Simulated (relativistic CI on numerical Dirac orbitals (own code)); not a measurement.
# Rf⁺: one ion under different settings, part 2 of 2

Aim: see what numerical and physical settings do to the SCF, the total energy and the lowest levels of Rf⁺.

Calculated with an in-house relativistic CI code, version 3; Dirac-Coulomb-Breit CI, KLI orbitals optimised for each configuration. The steps go on from the part before.

**6. Start potential bare**

The run's settings:

```ini
atom Rf  Z=104  charge=1  electrons=103
nucleus A=267  rms_radius_fm=5.9532
hamiltonian dirac-coulomb  breit=on  qed=on  c_scale=1
orbitals kli  potential=per-configuration
slater_scale 1
correlation none
mixing on
grid step=0.0125 r_max=161.8
scf mixing=0.4 start=bare max_iterations=150 tolerance=2e-08 node_fill=0.05
configurations
  [Rn] 5f14 6d 7s2
  [Rn] 5f14 6d2 7s
  [Rn] 5f14 6d3
  [Rn] 5f14 6d 7s 7p
  [Rn] 5f14 7s2 7p
end
```

From the record:

```text
status: converged
levels [i, E_cm, J2, conf, term, w_term]:
  - [0, 0, 3, "6d 7s2", "2D", 0.8768]
  - [1, 5012.1444, 5, "6d 7s2", "2D", 0.8337]
  - [2, 12676.848, 3, "6d2 7s", "4F", 0.9688]
  - [3, 14293.25, 5, "6d2 7s", "4F", 0.9632]
  - [4, 14885.31, 1, "7s2 7p", "2P*", 0.8418]
  - [5, 16679.533, 7, "6d2 7s", "4F", 0.9859]
  - [6, 19620.596, 9, "6d2 7s", "4F", 0.9721]
  - [7, 22180.735, 3, "6d 7s 7p", "4F*", 0.8497]
  - "... 22 more rows left out ..."
total_energy [Ha]: -38590.186247
n_levels_all: 62
overlap: 2.53858e-11
scf_iterations: [28, 33, 25, 29, 24]
orbital_energies [Ha]: {"1s": -5768.48, "2s": -1131.65, "2p1/2": -1097.96, "2p3/2": -834.359, "3s": -296.747, "3p1/2": -280.809, "3p3/2": -218.195, "3d3/2": -193.297, "3d5/2": -181.669, "4s": -81.2702, "4p1/2": -73.7146, "4p3/2": -56.3998, "4d3/2": -44.5806, "4d5/2": -41.5804, "4f5/2": -26.0321, "4f7/2": -25.1807, "5s": -19.4895, "5p1/2": -16.2883, "5p3/2": -11.7043, "5d3/2": -7.0397, "5d5/2": -6.37253, "5f5/2": -1.15402, "5f7/2": -1.04614, "6s": -3.27055, "6p1/2": -2.26802, "6p3/2": -1.50951, "6d3/2": -0.510757, "6d5/2": -0.471744, "7s": -0.605835}
configurations [conf, odd, states, E_av_Ha, breit_Ha, qed_Ha]:
  - ["6d 7s2", 0, 10, -38692.44394, 59.49, 42.8]
  - ["6d2 7s", 0, 90, -38692.35229, 59.49, 42.8]
  - ["6d3", 0, 120, -38692.22987, 59.49, 42.8]
  - ["6d 7s 7p", 1, 120, -38692.26618, 59.49, 42.8]
  - ["7s2 7p", 1, 6, -38692.33965, 59.49, 42.8]
scf_steps of the first configuration [iteration, E_Ha, residual, outer_eigenvalue_Ha]:
  - [1, -34015.4889, 24.2, -120.9]
  - [2, -37287.00089, 15.3, -54.35]
  - [3, -36984.71894, 22.2, -1.364]
  - [4, -37435.46248, 16.1, -1.837]
  - [5, -37023.99993, 19.6, -2.518]
  - [6, -38537.84007, 5.26, -0.1697]
  - [7, -38669.60039, 2.02, -0.2285]
  - [8, -38623.08872, 3.54, -0.1884]
  - [9, -38686.8541, 1.01, -0.3011]
  - [10, -38692.24679, 0.309, -0.4789]
  - ["...", "...", "...", "..."]
  - [19, -38692.44948, 0.0452, -0.6141]
  - [20, -38692.44591, 0.0106, -0.6075]
  - [21, -38692.44234, 0.00698, -0.6045]
  - [22, -38692.44397, 0.000118, -0.6058]
  - [23, -38692.44394, 2.5e-05, -0.6058]
  - [24, -38692.44394, 3.33e-06, -0.6058]
  - [25, -38692.44394, 3.97e-06, -0.6058]
  - [26, -38692.44394, 3.13e-07, -0.6058]
  - [27, -38692.44394, 1.5e-07, -0.6058]
  - [28, -38692.44394, 8.45e-09, -0.6058]
```

Run time: 2.4 s. Hardware: 1 thread, shared host.

**7. Grid step 0.08**

Settings: those of step 6 with these lines changed.

```diff
@@ -7,4 +7,4 @@
 mixing on
-grid step=0.0125 r_max=161.8
-scf mixing=0.4 start=bare max_iterations=150 tolerance=2e-08 node_fill=0.05
+grid step=0.08 r_max=161.8
+scf mixing=0.4 start=green max_iterations=71 tolerance=2e-08 node_fill=0.05
 configurations
```

From the record:

```text
status: converged
levels [i, E_cm, J2, conf, term, w_term]:
  - [0, 0, 3, "6d 7s2", "2D", 0.8767]
  - [1, 5009.479, 5, "6d 7s2", "2D", 0.8337]
  - [2, 12674.287, 3, "6d2 7s", "4F", 0.9688]
  - [3, 14289.813, 5, "6d2 7s", "4F", 0.9632]
  - [4, 14887.124, 1, "7s2 7p", "2P*", 0.8418]
  - [5, 16674.684, 7, "6d2 7s", "4F", 0.986]
  - [6, 19614.221, 9, "6d2 7s", "4F", 0.9722]
  - [7, 22180.51, 3, "6d 7s 7p", "4F*", 0.8497]
  - "... 22 more rows left out ..."
total_energy [Ha]: -38590.166806
n_levels_all: 62
overlap: 8.1665e-06
scf_iterations: [13, 13, 13, 13, 13]
orbital_energies [Ha]: {"1s": -5768.47, "2s": -1131.65, "2p1/2": -1097.96, "2p3/2": -834.359, "3s": -296.746, "3p1/2": -280.808, "3p3/2": -218.194, "3d3/2": -193.297, "3d5/2": -181.668, "4s": -81.2695, "4p1/2": -73.7139, "4p3/2": -56.3995, "4d3/2": -44.5804, "4d5/2": -41.5804, "4f5/2": -26.0322, "4f7/2": -25.1808, "5s": -19.489, "5p1/2": -16.2878, "5p3/2": -11.7041, "5d3/2": -7.03955, "5d5/2": -6.3726, "5f5/2": -1.15408, "5f7/2": -1.04623, "6s": -3.27042, "6p1/2": -2.26791, "6p3/2": -1.5095, "6d3/2": -0.51076, "6d5/2": -0.471761, "7s": -0.605823}
configurations [conf, odd, states, E_av_Ha, breit_Ha, qed_Ha]:
  - ["6d 7s2", 0, 10, -38692.42201, 59.49, 42.8]
  - ["6d2 7s", 0, 90, -38692.33038, 59.49, 42.8]
  - ["6d3", 0, 120, -38692.20797, 59.49, 42.8]
  - ["6d 7s 7p", 1, 120, -38692.24426, 59.49, 42.8]
  - ["7s2 7p", 1, 6, -38692.31771, 59.49, 42.8]
scf_steps of the first configuration [iteration, E_Ha, residual, outer_eigenvalue_Ha]:
  - [1, -38646.38364, 2.74, -0.9396]
  - [2, -38688.15773, 1.16, -0.5816]
  - [3, -38691.51841, 0.523, -0.579]
  - [4, -38692.36281, 0.162, -0.6002]
  - [5, -38692.41227, 0.0232, -0.6019]
  - [6, -38692.42116, 0.00599, -0.6044]
  - [7, -38692.42166, 0.00148, -0.6052]
  - [8, -38692.42225, 0.00123, -0.6058]
  - [9, -38692.42202, 6.91e-05, -0.6058]
  - [10, -38692.42201, 1.25e-05, -0.6058]
  - [11, -38692.42201, 1.66e-06, -0.6058]
  - [12, -38692.42201, 8.83e-08, -0.6058]
  - [13, -38692.42201, 1.39e-08, -0.6058]
```

It took 0.28 s on 1 thread, shared host.

A bad setting: its result is shown only for the comparison.

**8. Nuclear radius 59.5324**

The run's settings:

```ini
atom Rf  Z=104  charge=1  electrons=103
nucleus A=267  rms_radius_fm=59.5324
hamiltonian dirac-coulomb  breit=on  qed=on  c_scale=1
orbitals kli  potential=per-configuration
slater_scale 1
correlation none
mixing on
grid step=0.0125 r_max=161.8
scf mixing=0.4 start=green max_iterations=82 tolerance=2e-08 node_fill=0.05
configurations
  [Rn] 5f14 6d 7s2
  [Rn] 5f14 6d2 7s
  [Rn] 5f14 6d3
  [Rn] 5f14 6d 7s 7p
  [Rn] 5f14 7s2 7p
end
```

From the record:

```text
status: converged
levels [i, E_cm, J2, conf, term, w_term]:
  - [0, 0, 3, "6d 7s2", "2D", 0.7877]
  - [1, 4894.7111, 5, "6d 7s2", "2D", 0.6228]
  - [2, 6320.8867, 3, "6d2 7s", "4F", 0.9439]
  - [3, 8263.2825, 5, "6d2 7s", "4F", 0.8651]
  - [4, 10573.304, 7, "6d2 7s", "4F", 0.9809]
  - [5, 13772.592, 9, "6d2 7s", "4F", 0.9615]
  - [6, 16503.982, 1, "6d2 7s", "4P", 0.9505]
  - [7, 17334.785, 1, "7s2 7p", "2P*", 0.7196]
  - "... 22 more rows left out ..."
total_energy [Ha]: -37626.219697
n_levels_all: 62
overlap: 2.64204e-11
scf_iterations: [13, 13, 13, 13, 13]
orbital_energies [Ha]: {"1s": -5402.67, "2s": -1064.4, "2p1/2": -1087.89, "2p3/2": -836.571, "3s": -280.525, "3p1/2": -278.126, "3p3/2": -218.904, "3d3/2": -193.969, "3d5/2": -182.28, "4s": -76.7004, "4p1/2": -72.9983, "4p3/2": -56.6499, "4d3/2": -44.8073, "4d5/2": -41.7892, "4f5/2": -26.2083, "4f7/2": -25.3513, "5s": -18.2255, "5p1/2": -16.1163, "5p3/2": -11.7906, "5d3/2": -7.11194, "5d5/2": -6.43967, "5f5/2": -1.19912, "5f7/2": -1.08975, "6s": -3.02747, "6p1/2": -2.25635, "6p3/2": -1.54121, "6d3/2": -0.530392, "6d5/2": -0.489828, "7s": -0.589953}
configurations [conf, odd, states, E_av_Ha, breit_Ha, qed_Ha]:
  - ["6d 7s2", 0, 10, -37712.59461, 55.15, 31.27]
  - ["6d2 7s", 0, 90, -37712.53861, 55.15, 31.27]
  - ["6d3", 0, 120, -37712.44861, 55.14, 31.27]
  - ["6d 7s 7p", 1, 120, -37712.44528, 55.15, 31.27]
  - ["7s2 7p", 1, 6, -37712.47901, 55.15, 31.27]
scf_steps of the first configuration [iteration, E_Ha, residual, outer_eigenvalue_Ha]:
  - [1, -37670.01672, 2.6, -0.8682]
  - [2, -37708.83749, 1.08, -0.5499]
  - [3, -37711.79778, 0.483, -0.5567]
  - [4, -37712.50456, 0.191, -0.5782]
  - [5, -37712.58693, 0.0197, -0.5859]
  - [6, -37712.59389, 0.00504, -0.5884]
  - [7, -37712.59444, 0.00108, -0.5893]
  - [8, -37712.59483, 0.0011, -0.5899]
  - [9, -37712.59464, 0.000115, -0.5899]
  - [10, -37712.59462, 3.76e-06, -0.5899]
  - [11, -37712.59461, 6.71e-07, -0.5899]
  - [12, -37712.59461, 3.27e-08, -0.5899]
  - [13, -37712.59461, 1.54e-08, -0.5899]
```

It took 1.4 s on 1 thread, shared host.

A bad setting: its result is shown only for the comparison.

**9. The runs side by side**

This closing draws on all 2 parts.

| setting | total energy less usual (Ha) | largest shift of a level among the lowest eight of both runs, same label and place (cm⁻¹) | SCF iterations | time | lowest level | kind of change |
| --- | --- | --- | --- | --- | --- | --- |
| usual | 0 | 0 | 65 | 1.4 s | 6d 7s2 2D3/2 | - |
| iteration limit 30, grid step 0.02 | 0.000306 | 0.00834 | 65 | 0.85 s | 6d 7s2 2D3/2 | numerical |
| speed-of-light factor 1.25, node fill 0.5 | 1.91e+03 | - | 66 | 1.4 s | 6d2 7s 4F3/2 | unphysical constant |
| node fill 0.5, QED terms off | -42.7 | 1640 | 65 | 1.3 s | 6d 7s2 2D3/2 | model term |
| start potential bare | 0 | 0 | 139 | 2.4 s | 6d 7s2 2D3/2 | numerical |
| grid step 0.08 | 0.0194 | 6.37 | 65 | 0.28 s | 6d 7s2 2D3/2 | unsound |
| nuclear radius 59.5324 | 964 | 6360 | 65 | 1.4 s | 6d 7s2 2D3/2 | unsound |

**10. Summary of results**

| quantity | value |
| --- | --- |
| lowest level, usual settings | 6d 7s2 2D3/2 |
| total energy | -38590.1862 Ha |
| first excitation | 5012.1 cm⁻¹ |

**Reading.** The lowest level changes under «speed-of-light factor 1.25, node fill 0.5». Among the runs whose levels can be followed, they move most under «nuclear radius 59.5324» (unsound), by up to 6360 cm⁻¹. No visible change in the result comes from «start potential bare». «Start potential bare» costs 139 SCF iterations against 65. Only the listed configurations are in the model. Near neutrality, missing correlation can shift configurations against each other by thousands of cm⁻¹.
